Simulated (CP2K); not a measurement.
# CH4BFOS (SMILES FBOCS) at GFN1-xTB

Aim: the energy difference between two shapes of CH4BFOS at GFN1-xTB, from 2 runs. 

Program for the calculation: CP2K 2026.2.

3 further runs of the same task are left out: 3 set aside as unsound or not needed.

## 1. The structure to begin with

CH4BFOS: 9 atoms, total charge 0, spin state singlet. SMILES: `FBOCS`. The shape is that of a GFN2-xTB optimisation. This is one conformer, not always the lowest.

Bond lengths: F1–B2 1.335 Å, B2–O3 1.325 Å, O3–C4 1.400 Å, C4–S5 1.826 Å, B2–H6 1.166 Å, C4–H7 1.093 Å, C4–H8 1.092 Å, S5–H9 1.331 Å. Some angles: F1–B2–O3 120.6°, B2–O3–C4 124.6°, O3–C4–S5 112.7°, F1–B2–H6 119.4°, O3–B2–H6 120.0°, O3–C4–H7 111.5°, O3–C4–H8 108.0°, S5–C4–H7 108.0°, S5–C4–H8 105.7°, C4–S5–H9 95.9°.

## 2. Energy and gradient at GFN1-xTB

Contents of job.inp:

```
&force_eval
  method Quickstep
  &dft
    # Quickstep
    &qs
      method XTB
      eps_default 1.0E-10
      &xtb
        gfn_type 1
        check_atomic_charges F
      &end xtb
    &end qs
    &poisson
      periodic NONE
      poisson_solver ANALYTIC
    &end poisson
    # SCF settings
    &scf
      scf_guess ATOMIC
      eps_scf 1.0E-06
      max_scf 40
      &ot
        minimizer DIIS
        preconditioner FULL_ALL
      &end ot
      &outer_scf
        eps_scf 1.0E-06
        max_scf 10
      &end outer_scf
    &end scf
    &print
      &moments
        periodic F
        reference COM
        max_moment 1
      &end moments
      &mo_cubes
        nlumo 3
        nhomo -1
        write_cube F
      &end mo_cubes
      &hirshfeld OFF
      &end hirshfeld
    &end print
  &end dft
  # atoms, cell and kinds
  &subsys
    &cell
      abc 14.1 11.9 12.7
      periodic NONE
    &end cell
    &coord
      F     -1.455060    -1.127060    -0.206720
      B     -1.464740     0.125890     0.254380
      O     -0.330630     0.747190     0.543480
      C      0.943680     0.186320     0.395460
      S      1.511140     0.171960    -1.340350
      H     -2.484240     0.670970     0.409340
      H      0.976320    -0.840480     0.769940
      H      1.654280     0.817060     0.933250
      H      0.649260    -0.751850    -1.758780
    &end coord
    &topology
      &center_coordinates
      &end center_coordinates
    &end topology
  &end subsys
  # extra output
  &print
    &forces ON
    &end forces
  &end print
&end force_eval
&global
  project job
  run_type ENERGY_FORCE
  print_level MEDIUM
&end global
```

Started as:

```
$ OMP_NUM_THREADS=1 cp2k.psmp -i job.inp > job.out 2>&1
```

What it wrote:

```text
CP2K| version string:                                       CP2K version 2026.2
[...]
 GLOBAL| Method name                                                        CP2K
[...]
 GLOBAL| Run type                                                   ENERGY_FORCE
[...]
                             - Atoms:                                          9
[...]
                             - Spherical basis functions:                     33
[...]
 Number of electrons:                                                         30
[...]
     1 OT DIIS     0.15E+00    0.0     0.10501269       -19.1148777301 -1.91E+01
[...]
    13 OT DIIS     0.15E+00    0.0     0.00000091       -19.2854556425 -7.16E-10
  *** SCF run converged in    13 steps ***
[...]
 TB_DIPOLE| Moment [Debye]          0.41764752      -0.12580039       0.56265174
 TB_DIPOLE| Derivative [a.u.]       0.00000000       0.00000000       0.00000000
[...]
 ENERGY| Total FORCE_EVAL ( QS ) energy [hartree]            -19.285455642529882
 FORCES| Atomic forces [hartree/bohr]
 FORCES|   Atom     x               y               z               |f|
 FORCES|      1  1.22028695E-03 -1.01782369E-02 -4.13103003E-03   1.10521951E-02
 FORCES|      2 -8.97827108E-03  6.78817535E-03  2.18137314E-03   1.14650366E-02
 FORCES|      3  3.10911053E-03  4.28353672E-03  2.57816992E-03   5.88746255E-03
 FORCES|      4  1.12851718E-02 -2.05768193E-03 -9.89203070E-03   1.51473242E-02
 FORCES|      5 -2.58536448E-03 -5.36856729E-04  3.41246678E-03   4.31477163E-03
 FORCES|      6 -4.27219936E-03  5.19862652E-04  4.64473103E-05   4.30396351E-03
 FORCES|      7 -1.22729287E-03 -1.02661208E-04  3.68587563E-03   3.88618917E-03
 FORCES|      8  7.30192619E-04 -4.40341743E-04  1.15628751E-03   1.43669166E-03
 FORCES|      9  7.18365850E-04  1.72420378E-03  9.62440422E-04   2.10124242E-03
 FORCES| Sum    -8.12067427E-17  5.79397641E-16  2.93818789E-16
 FORCES| Total atomic force                                       6.54695076E-16
[...]
```

Run time: 0.64 s. Hardware: 1 thread of Arm Neoverse N1, shared host; peak memory 0.15 GiB.

## 3. The distorted shape at the same level

Contents of qs.inp:

```
&force_eval
    method QUICKSTEP
    &dft
        charge 0
        multiplicity 1
        &qs
            method XTB
            eps_default 1.0E-10
            &xtb
                gfn_type 1
                check_atomic_charges F
            &end xtb
        &end qs
        &poisson
            periodic NONE
            poisson_solver ANALYTIC
        &end poisson
        &scf
            scf_guess ATOMIC
            eps_scf 1.0E-06
            max_scf 40
            &ot ON
                minimizer DIIS
                preconditioner FULL_ALL
            &end ot
            &outer_scf
                eps_scf 1.0E-06
                max_scf 10
            &end outer_scf
        &end scf
        &print
            &moments
                periodic F
                reference COM
                max_moment 1
            &end moments
            &mo_cubes
                nlumo 3
                nhomo -1
                write_cube F
            &end mo_cubes
            &hirshfeld OFF
            &end hirshfeld
        &end print
    &end dft
    &subsys
        &cell
            abc [angstrom] 14 11.9 12.8
            periodic NONE
        &end cell
        &coord
            F     -1.387721    -1.067282    -0.175041
            B     -1.291151     0.080583     0.131439
            O     -0.343387     0.844764     0.582481
            C      0.853833     0.127216     0.497567
            S      1.693834     0.226935    -1.399923
            H     -2.300448     0.663861     0.508056
            H      0.915218    -0.762754     0.819039
            H      1.690742     0.782752     0.954223
            H      0.589497    -0.802303    -1.872070
        &end coord
        &topology
            &center_coordinates
            &end center_coordinates
        &end topology
    &end subsys
    &print
        &forces ON
        &end forces
    &end print
&end force_eval

&global
    project_name qs
    run_type ENERGY_FORCE
    print_level MEDIUM
&end global
```

Started as:

```
$ OMP_NUM_THREADS=1 cp2k.psmp -i qs.inp -o qs.out
```

What it wrote:

```text
CP2K| version string:                                       CP2K version 2026.2
[...]
 GLOBAL| Method name                                                        CP2K
[...]
 GLOBAL| Run type                                                   ENERGY_FORCE
[...]
                             - Atoms:                                          9
[...]
                             - Spherical basis functions:                     33
[...]
 Number of electrons:                                                         30
[...]
     1 OT DIIS     0.15E+00    0.0     0.11595945       -18.9827987777 -1.90E+01
[...]
    14 OT DIIS     0.15E+00    0.0     0.00000094       -19.1742493194 -2.98E-10
  *** SCF run converged in    14 steps ***
[...]
 TB_DIPOLE| Moment [Debye]          0.42782312      -0.96904817       0.29659226
 TB_DIPOLE| Derivative [a.u.]       0.00000000       0.00000000       0.00000000
[...]
 ENERGY| Total FORCE_EVAL ( QS ) energy [hartree]            -19.174249319489586
 FORCES| Atomic forces [hartree/bohr]
 FORCES|   Atom     x               y               z               |f|
 FORCES|      1  8.21922252E-03 -1.67526352E-01 -5.36234362E-02   1.76091190E-01
 FORCES|      2 -9.71852536E-02  1.72571672E-01  6.89627750E-02   2.09718430E-01
 FORCES|      3  7.41267466E-02 -1.87362619E-02 -5.29206574E-03   7.66409031E-02
 FORCES|      4  8.35039462E-02  1.82766752E-01 -7.74105509E-02   2.15334596E-01
 FORCES|      5 -8.23273576E-02 -5.61137826E-02  3.22754968E-02   1.04729452E-01
 FORCES|      6 -1.09739696E-02 -9.27427248E-03 -1.88283222E-02   2.36842955E-02
 FORCES|      7 -2.88499909E-03 -1.30245383E-01  4.27186891E-02   1.37102405E-01
 FORCES|      8 -2.30248453E-02 -1.87016910E-02 -3.21945554E-03   2.98372526E-02
 FORCES|      9  5.05465100E-02  4.52593192E-02  1.44168697E-02   6.93628270E-02
 FORCES| Sum     2.08166817E-16  1.94289029E-16 -1.42247325E-16
 FORCES| Total atomic force                                       3.18301668E-16
[...]
```

Wall time 0.66 s (1 thread of Arm Neoverse N1, shared host); peak memory 0.15 GiB.

## 4. What came out

Level: GFN1-xTB.

| quantity | value |
| --- | --- |
| first shape: total energy | -19.28546 Eh |
| first shape: dipole moment (from atomic charges alone) | 0.71 D |
| first shape: HOMO energy | -11.14 eV |
| first shape: dispersion energy | -7.06 kJ/mol |
| first shape: largest force on an atom | 0.779 eV/Å |
| distorted shape: total energy | -19.17425 Eh |
| distorted shape: dipole moment (from atomic charges alone) | 1.10 D |
| distorted shape: HOMO energy | -11.17 eV |
| distorted shape: dispersion energy | -7.08 kJ/mol |
| distorted shape: largest force on an atom | 11.073 eV/Å |
| energy change with the atoms displaced | 3.026 eV |

In words: With the atoms displaced the energy rises by 3.03 eV (292 kJ/mol). The first shape isn't relaxed at this level, so the change isn't measured from a minimum. The largest force (first shape) is 0.78 eV/Å: the shape isn't a stationary point for this species at this level. The dipole (first shape) comes from point charges on the atoms alone, without atomic dipoles, so it is partial. The dipole (distorted shape) comes from point charges on the atoms alone, without atomic dipoles, so it is partial.
